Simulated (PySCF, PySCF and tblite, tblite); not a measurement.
# C8H10N2: conformers and averaged spectra, part 3 of 4

PySCF and tblite. Atoms count from 0. Earlier steps stand in the parts before.

## Step 8: Couplings, conformer 2: B3LYP/6-31G*+pcJ-1

What the job is given:

```
{"job": {"xc": "B3LYP", "basis": {"default": "6-31G*", "H": "pcJ-1"}, "nuclei": ["H", "F", "P", "Si", "B"], "kind": "j"}, "charge": 0, "multiplicity": 1}
N      6.118167    -0.663173    -0.619130
C      5.010009    -0.417401    -0.435252
C      3.699379    -0.125669    -0.216314
C      2.538204     0.157728    -0.035486
C      1.154097     0.442981     0.213730
C      0.474667    -0.719935     0.983551
N     -0.917082    -0.504924     1.290297
C     -1.797167    -0.434272     0.166138
C     -3.171878     0.125446     0.334733
C     -2.166320     0.867000    -0.502386
H      0.638341     0.595354    -0.738801
H      1.078002     1.364130     0.800945
H      1.003710    -0.883841     1.926122
H      0.550968    -1.633355     0.386892
H     -1.042358     0.300850     1.894113
H     -1.684863    -1.304992    -0.470326
H     -3.993197    -0.367739    -0.160541
H     -3.433781     0.541665     1.295598
H     -2.300420     0.885889    -1.573201
H     -1.763625     1.784938    -0.098642
```

Output:

```text
coarse grid: 17016 points
cycle   1  E = -420.2445619430  dE =  1.558e+00  |g| = 5.755e-01  |ddm| = 5.681e+00
cycle   2  E = -420.0883026140  dE =  1.563e-01  |g| = 9.949e-01  |ddm| = 3.366e+00
cycle   3  E = -420.3094835831  dE = -2.212e-01  |g| = 2.987e-01  |ddm| = 2.715e+00
cycle   4  E = -420.3313510141  dE = -2.187e-02  |g| = 5.575e-02  |ddm| = 4.746e-01
cycle   5  E = -420.3319888800  dE = -6.379e-04  |g| = 2.561e-02  |ddm| = 1.186e-01
cycle   6  E = -420.3321164404  dE = -1.276e-04  |g| = 1.383e-02  |ddm| = 3.167e-02
cycle   7  E = -420.3321627470  dE = -4.631e-05  |g| = 2.564e-03  |ddm| = 1.395e-02
cycle   8  E = -420.3321642541  dE = -1.507e-06  |g| = 6.609e-04  |ddm| = 3.743e-03
final grid: 165368 points
cycle   9  E = -420.2559584943  dE = -4.935e-05  |g| = 7.137e-03  |ddm| = 7.192e-02
cycle  10  E = -420.2559526925  dE =  5.802e-06  |g| = 8.545e-03  |ddm| = 1.527e-02
cycle  11  E = -420.2559711416  dE = -1.845e-05  |g| = 1.824e-03  |ddm| = 9.392e-03
cycle  12  E = -420.2559719847  dE = -8.430e-07  |g| = 5.451e-04  |ddm| = 2.665e-03
cycle  13  E = -420.2559720586  dE = -7.395e-08  |g| = 1.354e-04  |ddm| = 7.260e-04
cycle  14  E = -420.2559720612  dE = -2.544e-09  |g| = 1.049e-04  |ddm| = 3.076e-04
cycle  15  E = -420.2559720636  dE = -2.386e-09  |g| = 1.864e-05  |ddm| = 1.780e-04
cycle  16  E = -420.2559720636  dE = -7.583e-11  |g| = 4.986e-06  |ddm| = 2.545e-05
converged SCF energy = -420.2559720636

Indirect spin-spin couplings (Hz)
  i      j    bonds     total        FC       PSO       DSO        SD
 10 H   11 H    2    -18.158   -17.982     1.727    -1.902         -
 10 H   12 H    3     11.992    12.797     1.799    -2.603         -
 10 H   13 H    3      4.747     4.660     0.111    -0.024         -
 10 H   14 H    4     -0.342    -0.161     0.431    -0.612         -
 10 H   15 H    5      0.315     0.036    -0.600     0.879         -
 10 H   16 H    6     -0.237    -0.052     0.515    -0.700         -
 10 H   17 H    6     -0.212    -0.022     0.483    -0.673         -
 10 H   18 H    6      0.349     0.025    -0.810     1.133         -
 10 H   19 H    6      0.682     0.175    -1.108     1.615         -
 11 H   12 H    3      4.320     4.282     0.261    -0.224         -
 11 H   13 H    3     11.750    12.553     1.808    -2.610         -
 11 H   14 H    4      0.311    -0.204    -1.070     1.585         -
 11 H   15 H    5     -0.304     0.015     0.808    -1.128         -
 11 H   16 H    6     -0.262     0.001     0.711    -0.975         -
 11 H   19 H    6      0.605     0.110    -1.044     1.539         -
 12 H   13 H    2    -14.889   -14.584     1.604    -1.909         -
 12 H   14 H    3      2.742     2.749     0.299    -0.306         -
 12 H   15 H    4     -0.409     0.049     1.025    -1.483         -
 12 H   16 H    5     -0.343     0.017     0.893    -1.254         -
 12 H   17 H    5     -0.191     0.028     0.583    -0.802         -
 12 H   18 H    5     -0.311     0.103     0.959    -1.373         -
 13 H   14 H    3     13.927    15.020     2.384    -3.476         -
 13 H   15 H    4      0.345    -0.283    -1.330     1.958         -
 13 H   16 H    5     -0.371    -0.133     0.578    -0.817         -
 13 H   17 H    5     -0.370    -0.018     0.829    -1.181         -
 13 H   19 H    5     -0.336    -0.022     0.688    -1.002         -
 14 H   15 H    3     11.838    12.943     2.432    -3.536         -
 14 H   16 H    4     -0.692    -0.164     1.165    -1.693         -
 14 H   17 H    4      0.272    -0.353    -1.197     1.823         -
 14 H   18 H    4     -0.914    -0.354     1.180    -1.740         -
 14 H   19 H    4      0.220    -0.290    -1.076     1.586         -
 15 H   16 H    3      9.440     9.416     0.208    -0.183         -
 15 H   17 H    3      3.702     4.575     1.842    -2.715         -
 15 H   18 H    3      6.821     6.778     0.194    -0.151         -
 15 H   19 H    3      3.577     4.414     1.805    -2.643         -
 16 H   17 H    2     -8.026    -7.410     2.353    -2.968         -
 16 H   18 H    3     11.220    11.241     0.421    -0.441         -
 16 H   19 H    3      5.905     6.729     1.906    -2.729         -
 17 H   18 H    3      6.052     6.886     1.919    -2.753         -
 17 H   19 H    3     11.535    11.487     0.262    -0.215         -
 18 H   19 H    2     -7.152    -6.594     2.278    -2.836         -
```

It took 72 s on 1 thread of Arm Neoverse V1, shared host; peak memory 1.1 GiB.

In short: HOMO -6.09 eV, LUMO -0.92 eV; dipole 5.59 D.

## Step 9: Couplings, conformer 3: B3LYP/6-31G*+pcJ-1

What the job is given:

```
{"job": {"xc": "B3LYP", "basis": {"default": "6-31G*", "H": "pcJ-1"}, "nuclei": ["H", "F", "P", "Si", "B"], "kind": "j"}, "charge": 0, "multiplicity": 1}
N      4.749525     2.104747    -0.092913
C      4.006776     1.237125    -0.223261
C      3.118014     0.216846    -0.372268
C      2.340703    -0.697323    -0.515525
C      1.369635    -1.751058    -0.647064
C      0.050306    -1.371770     0.040331
N     -0.589971    -0.296546    -0.695778
C     -1.855486     0.097013    -0.159054
C     -1.971753     1.020317     1.027973
C     -2.347308     1.493688    -0.348586
H      1.771446    -2.665060    -0.201543
H      1.177973    -1.929600    -1.708554
H      0.244009    -1.115888     1.096619
H     -0.623577    -2.233799     0.020649
H      0.032916     0.505548    -0.744303
H     -2.578405    -0.708573    -0.232993
H     -2.756004     0.849065     1.748697
H     -1.061797     1.411249     1.459707
H     -3.390626     1.645205    -0.577236
H     -1.691526     2.199492    -0.836085
```

Output:

```text
coarse grid: 17016 points
cycle   1  E = -420.2470046020  dE =  1.554e+00  |g| = 5.752e-01  |ddm| = 5.621e+00
cycle   2  E = -420.0862576077  dE =  1.607e-01  |g| = 1.004e+00  |ddm| = 3.280e+00
cycle   3  E = -420.3128258023  dE = -2.266e-01  |g| = 2.931e-01  |ddm| = 2.644e+00
cycle   4  E = -420.3336758870  dE = -2.085e-02  |g| = 5.840e-02  |ddm| = 4.606e-01
cycle   5  E = -420.3343781395  dE = -7.023e-04  |g| = 2.548e-02  |ddm| = 1.131e-01
cycle   6  E = -420.3344974967  dE = -1.194e-04  |g| = 1.363e-02  |ddm| = 3.254e-02
cycle   7  E = -420.3345424746  dE = -4.498e-05  |g| = 2.802e-03  |ddm| = 1.388e-02
cycle   8  E = -420.3345442858  dE = -1.811e-06  |g| = 6.171e-04  |ddm| = 3.287e-03
final grid: 165368 points
cycle   9  E = -420.2576814535  dE = -5.241e-05  |g| = 6.959e-03  |ddm| = 6.935e-02
cycle  10  E = -420.2576777627  dE =  3.691e-06  |g| = 7.940e-03  |ddm| = 1.548e-02
cycle  11  E = -420.2576938432  dE = -1.608e-05  |g| = 1.429e-03  |ddm| = 8.476e-03
cycle  12  E = -420.2576943261  dE = -4.829e-07  |g| = 5.750e-04  |ddm| = 2.126e-03
cycle  13  E = -420.2576944102  dE = -8.407e-08  |g| = 1.123e-04  |ddm| = 7.259e-04
cycle  14  E = -420.2576944116  dE = -1.431e-09  |g| = 9.620e-05  |ddm| = 2.653e-04
cycle  15  E = -420.2576944137  dE = -2.052e-09  |g| = 1.393e-05  |ddm| = 1.536e-04
cycle  16  E = -420.2576944137  dE = -4.218e-11  |g| = 3.999e-06  |ddm| = 2.016e-05
converged SCF energy = -420.2576944137

Indirect spin-spin couplings (Hz)
  i      j    bonds     total        FC       PSO       DSO        SD
 10 H   11 H    2    -18.996   -18.686     1.966    -2.276         -
 10 H   12 H    3      1.650     1.660     0.324    -0.335         -
 10 H   13 H    3      5.246     5.163     0.112    -0.029         -
 10 H   14 H    4     -0.878    -0.381     1.195    -1.692         -
 10 H   15 H    5     -0.370    -0.168     0.587    -0.790         -
 10 H   16 H    6     -0.183     0.019     0.523    -0.725         -
 10 H   18 H    6     -0.154     0.106     0.671    -0.931         -
 11 H   12 H    3     12.340    13.139     1.856    -2.655         -
 11 H   13 H    3      3.584     3.594     0.329    -0.339         -
 11 H   16 H    6     -0.268    -0.006     0.672    -0.934         -
 11 H   18 H    6     -0.212    -0.019     0.484    -0.677         -
 12 H   13 H    2    -10.912   -10.644     1.537    -1.805         -
 12 H   14 H    3      2.223     2.261     0.374    -0.412         -
 12 H   15 H    4      0.276     0.444     0.388    -0.556         -
 12 H   16 H    5      0.249     0.270    -0.031     0.010         -
 12 H   17 H    5      0.367    -0.095    -1.112     1.574         -
 12 H   18 H    5     -0.343    -0.005     0.844    -1.183         -
 12 H   19 H    5     -0.176     0.034     0.496    -0.705         -
 13 H   14 H    3     14.218    15.259     2.347    -3.388         -
 13 H   15 H    4      0.373    -0.148    -1.126     1.647         -
 13 H   17 H    5     -0.273    -0.026     0.534    -0.780         -
 13 H   18 H    5     -0.371    -0.099     0.652    -0.924         -
 13 H   19 H    5     -0.269     0.106     0.871    -1.246         -
 14 H   15 H    3     12.142    13.219     2.343    -3.420         -
 14 H   16 H    4     -0.865    -0.311     1.178    -1.731         -
 14 H   17 H    4      0.221    -0.261    -1.031     1.514         -
 14 H   18 H    4     -0.685    -0.209     1.063    -1.540         -
 14 H   19 H    4      0.299    -0.446    -1.444     2.189         -
 15 H   16 H    3      6.795     6.768     0.229    -0.202         -
 15 H   17 H    3      3.494     4.341     1.821    -2.668         -
 15 H   18 H    3      9.152     9.138     0.234    -0.221         -
 15 H   19 H    3      3.540     4.414     1.851    -2.725         -
 16 H   17 H    2     -7.306    -6.720     2.309    -2.896         -
 16 H   18 H    3     10.851    10.885     0.435    -0.469         -
 16 H   19 H    3      6.005     6.847     1.916    -2.758         -
 17 H   18 H    3      6.081     6.915     1.912    -2.747         -
 17 H   19 H    3     11.608    11.565     0.257    -0.215         -
 18 H   19 H    2     -7.894    -7.284     2.337    -2.948         -
```

Wall time 63 s (1 thread of Arm Neoverse V1, shared host); peak memory 1.1 GiB.

In short: HOMO -6.12 eV, LUMO -1.08 eV; dipole 4.67 D.

## Step 10: Boltzmann average: properties at PBE0/6-31G*

What the job is given:

```
{"job": {"study": "conf", "smiles": "N#CC#CCCNC1CC1", "search": {"seed": 4603, "n_embed": 150, "ff_keep": 22, "window": 1.0, "nmax": 6, "temps": [150, 273.15, 298.15, 450, 800], "t_ref": 298.15, "order": 0.0005, "w0": 100.0}, "level": {"nmr": {"xc": "PBE0", "basis": "6-31G*"}, "j": {"xc": "B3LYP", "basis": {"default": "6-31G*", "H": "pcJ-1"}, "nuclei": ["H", "F", "P", "Si", "B"]}}, "kind": "conf"}, "charge": 0, "multiplicity": 1}
N      4.225677     2.470838    -0.573702
C      3.529703     1.623850    -0.226993
C      2.694778     0.627457     0.174318
C      1.968672    -0.259672     0.558536
C      1.046511    -1.295440     0.930359
C      0.159262    -1.711347    -0.274645
N     -0.656349    -0.664636    -0.838174
C     -1.660846    -0.128752     0.027060
C     -1.411120     1.047627     0.938407
C     -2.275220     1.196791    -0.283213
H      0.408614    -0.934583     1.742105
H      1.602847    -2.167265     1.284168
H     -0.505598    -2.514941     0.054980
H      0.798765    -2.097660    -1.072838
H     -0.079934     0.079541    -1.217793
H     -2.315579    -0.911835     0.394843
H     -1.883473     1.066224     1.909012
H     -0.436595     1.514481     0.917957
H     -3.339564     1.315153    -0.153759
H     -1.875699     1.754848    -1.116318
```

Output:

```text
conformer  sym    E(xTB)   E(DFT)   G(298.15 K)  weight  dipole/D
    1     C1      0.000    0.000    0.000   0.5550    4.775
    2     C1      0.662    1.445    1.332   0.0586    5.687
    3     C1      1.170    0.625    0.215   0.3864    4.722

mean shielding (ppm) by class
class atoms           150 K   273.15 K   298.15 K      450 K      800 K
  0 N  0              5.886      5.788      5.778      5.745      5.729
  1 C  1             99.413     99.398     99.395     99.378     99.357
  2 C  2            139.315    139.443    139.458    139.511     139.55
  3 C  3            116.501    116.602    116.619    116.705    116.804
  4 C  4            176.547    176.217    176.176    176.021    175.892
  5 C  5             147.01    147.064    147.064     147.04    146.982
  6 N  6            218.638    216.748    216.511    215.599    214.826
  7 C  7            164.324    164.025    163.993    163.884    163.819
  8 C  8,9          189.592    189.567    189.563     189.54    189.512
  9 H  10,11         29.776      29.79     29.791     29.797       29.8
 10 H  12,13         29.294     29.313     29.315     29.315      29.31
 11 H  14            32.329     32.415     32.428     32.488     32.553
 12 H  15            30.438     30.385      30.38     30.362     30.352
 13 H  16,18         31.814     31.816     31.817     31.817     31.817
 14 H  17,19          32.05     32.072     32.076     32.095     32.117
```

It took 5.2 min on 1 thread of Arm Neoverse V1, shared host. This counts the runs that the step sums up.

The search (ETKDG and KDG, MMFF94s, GFN2-xTB) embedded 150 structures, kept 12 distinct ones after the force field and 12 after xTB; 3 were carried on (window 1.0 kcal/mol at the search's own energies). Energies: PBE0/6-31G* with D3(BJ).

Conformer by conformer (298 K):

```
no.  group  mirror pair  ΔE xTB  ΔE DFT    ΔG  weight (%)  μ (D)  C3–C4–C5–N6 (°)  C4–C5–N6–C7 (°)  C5–N6–C7–C8 (°)     A, B, C (GHz)
  1     C1          yes    0.00    0.00  0.00        55.5   4.78              -60              -64               90  2.05, 0.69, 0.58
  2     C1          yes    0.66    1.45  1.33         5.9   5.69              179               66             -164  5.99, 0.40, 0.39
  3     C1          yes    1.17    0.62  0.21        38.6   4.72               69              178               81  2.10, 0.59, 0.49
```

Energies in kcal/mol. ΔG holds xTB vibrations and rotation, symmetry numbers and mirror pairs.

Weights (%) by temperature:

```
no.  150 K  273 K  298 K  450 K  800 K
  1   76.4   57.8   55.5   46.5   38.9
  3   22.8   37.2   38.6   42.8   44.2
  2    0.8    4.9    5.9   10.7   16.9
```

How the weights hang on the way they are made:

```
                                  scheme    1    3   2  mean μ (D)
                         DFT free energy   56   39   6        4.81
            DFT energy, symmetry counted   70   24   6        4.82
                        DFT energy alone   70   24   6        4.82
            xTB energy, symmetry counted   68    9  22        4.97
                         xTB free energy   60   17  24        4.98
                   lowest conformer only  100    0   0        4.78
                           equal weights   33   33  33        5.06
conformers found from three starts alone    0  100   0        4.72
```

Shifts against references run at the same level (¹³C TMS 196.4, ¹H TMS 32.41, ¹⁵N NH3 261.4 ppm of shielding), by class of atoms, at 298 K:

```
   atoms                               environment  no. 1  no. 3  no. 2  average
      C1                            nitrile carbon   97.0   97.0   97.3     97.0
      C3                             alkyne carbon   80.0   79.7   78.4     79.8
      C2                             alkyne carbon   57.2   56.5   56.8     56.9
      C5                       sp3 CH2 bonded to N   49.5   48.8   50.6     49.3
      C7                three-membered-ring carbon   31.6   33.5   32.3     32.4
      C4                       propargylic sp3 CH2   19.4   21.2   21.1     20.2
  C8, C9                three-membered-ring carbon    6.8    6.8    7.2      6.8
H12, H13        hydrogen on an sp3 CH2 bonded to N   3.16   2.98   3.29     3.10
H10, H11         hydrogen on a propargylic sp3 CH2   2.65   2.57   2.61     2.62
     H15  hydrogen on a three-membered-ring carbon   1.89   2.24   1.97     2.03
H16, H18  hydrogen on a three-membered-ring carbon   0.60   0.59   0.60     0.59
H17, H19  hydrogen on a three-membered-ring carbon   0.38   0.32   0.03     0.34
     H14             hydrogen on an amine nitrogen   0.16  -0.15  -0.80    -0.02
      N0                          nitrile nitrogen  255.4  256.0  255.5    255.7
      N6                            amine nitrogen   40.4   50.6   50.5     44.9
```

Couplings (Hz, B3LYP/6-31G*+pcJ-1; one pair named for each class), from conformers that hold 100 % of the weight:

```
   pair  bonds  no. 1  no. 3  no. 2  average
H10–H11      2  -18.8  -19.0  -18.2    -18.8
H12–H13      2  -14.6  -10.9  -14.9    -13.2
H16–H17      2   -7.5   -7.6   -7.6     -7.5
H14–H15      3   11.9   12.1   11.8     12.0
H17–H19      3   11.6   11.6   11.5     11.6
H16–H18      3   11.2   10.8   11.2     11.1
H12–H14      3    8.4    8.2    8.3      8.3
H15–H16      3    8.1    8.0    8.1      8.1
H10–H13      3    7.5    8.8    4.5      7.8
H16–H19      3    6.0    6.0    6.0      6.0
H10–H12      3    3.7    2.6   11.9      3.8
H14–H16      4   -0.8   -0.8   -0.8     -0.8
H10–H14      4   -0.7   -0.4    0.0     -0.6
```

Effective distances for nuclear Overhauser effects, ⟨r⁻⁶⟩^(−1/6) over all pairs of two classes (Å): H16···H17 2.02; H14···H17 2.52; H15···H16 2.52; H12···H14 2.57; H10···H12 2.58; H12···H15 2.70; H14···H15 2.93; H15···H17 3.10.

(Part 3 of 4 ends here.)
